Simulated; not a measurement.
# BClH2Se: atomisation energy in Python

How much energy holds BClH2Se together? Wanted for BClH2Se: an atomisation energy.

Computed with the Python package of the program. Level of theory: B3LYP+D3(BJ)/def2-TZVP.

## 1. The system

Bond lengths: Cl1–B2 1.791 Å, B2–Se3 1.999 Å, B2–H4 1.194 Å, Se3–H5 1.544 Å. Angles: Cl1–B2–Se3 120.4°, Cl1–B2–H4 122.6°, Se3–B2–H4 116.9°, B2–Se3–H5 90.5°.

The script reads bclh2se.xyz:

```xyz
5

Cl   -2.00990   -0.14380    0.32690
B    -0.34280   -0.45000   -0.25010
Se    0.90860    1.07280   -0.58120
H     0.08900   -1.55130   -0.41580
H     1.40500    0.99870    0.87880
```

## 2. Script

Input file bclh2se_tae.py:

```python
# -*- coding: utf-8 -*-
from collections import Counter

import dft as az

config = {
    "basis": "def2-TZVP",
    "xc": "b3lyp",
    "dispersion": "d3bj",
}


def energy(molecule, charge=0, unpaired=0):
    calc = (
        molecule.calculation()
        .basis(gaussian=config["basis"])
        .functional(config["xc"], dispersion=config["dispersion"])
        .accuracy("high")
    )
    if charge:
        calc = calc.charge(charge)
    if unpaired:
        calc = calc.spin("collinear", total=unpaired)
    return calc.run(threads=1, pin="off").report["free_energy_ev"]

mol = az.Crystal.molecule_from_extxyz("bclh2se.xyz")

unpaired = {"Cl": 1, "B": 1, "Se": 2, "H": 1}
counts = Counter(site.symbol for site in mol.cartesian_sites)
atom_energy = {s: energy(az.Crystal.molecule().atom(s, (0, 0, 0)), 0, unpaired[s]) for s in counts}
whole = energy(mol, 0, 0)
for s, e in atom_energy.items():
    print(f"{s:2s} x{counts[s]}  {e:14.5f} eV")
print(f"BClH2Se: {whole:.5f} eV")
split = sum(counts[s] * e for s, e in atom_energy.items()) - whole
print(f"atomisation energy (no zero-point term): {23.060548 * split:.1f} kcal/mol, {split / sum(counts.values()):.3f} eV an atom")
```

## 3. Launch

Launch:

```
python bclh2se_tae.py
```

Log:

```text
Cl x1    -12521.78140 eV
B  x1      -671.13947 eV
Se x1    -65348.84200 eV
H  x2       -13.66431 eV
BClH2Se: -78584.31497 eV
atomisation energy (no zero-point term): 351.1 kcal/mol, 3.045 eV an atom
```

Wall time 19 s (1 thread of Arm Neoverse V1, shared host); peak memory 0.49 GiB.

## 4. The engine's runs

One row for each of the 5 runs:

```
run   system  unpaired or total moment  energy (eV)  <S²>  SCF cycles  CPU time (s)
  1       Cl                         1  -12521.7814  0.75          18           1.1
  2        B                         1    -671.1395  0.75          14          0.46
  3       Se                         2  -65348.8420  2.00          20           2.3
  4        H                         1     -13.6643  0.75          10          0.11
  5  BClH2Se                   not set  -78584.3150  0.00          23            14
```

Totals carry meaning only in balanced differences at one level of theory.

## 5. Summary of results

```
                         quantity           value
atomisation energy, no zero point  351.1 kcal/mol
                    runs compared               5
```

**Reading.** Zero-point motion and spin-orbit terms of the atoms are left out, and both would lower it. 351.1 kcal/mol from the electronic energies, without the zero-point term. Caveats:
- The geometry is a force-field or estimated start, not a minimum of this method, and the basis set is short of its limit. All parts are taken at fixed geometry, without zero-point energy.
- b3lyp holds the VWN-RPA fit, as in Gaussian; the form of ORCA and Turbomole is b3lyp5.
- The spin-orbit lowering of heavy atoms is left out.
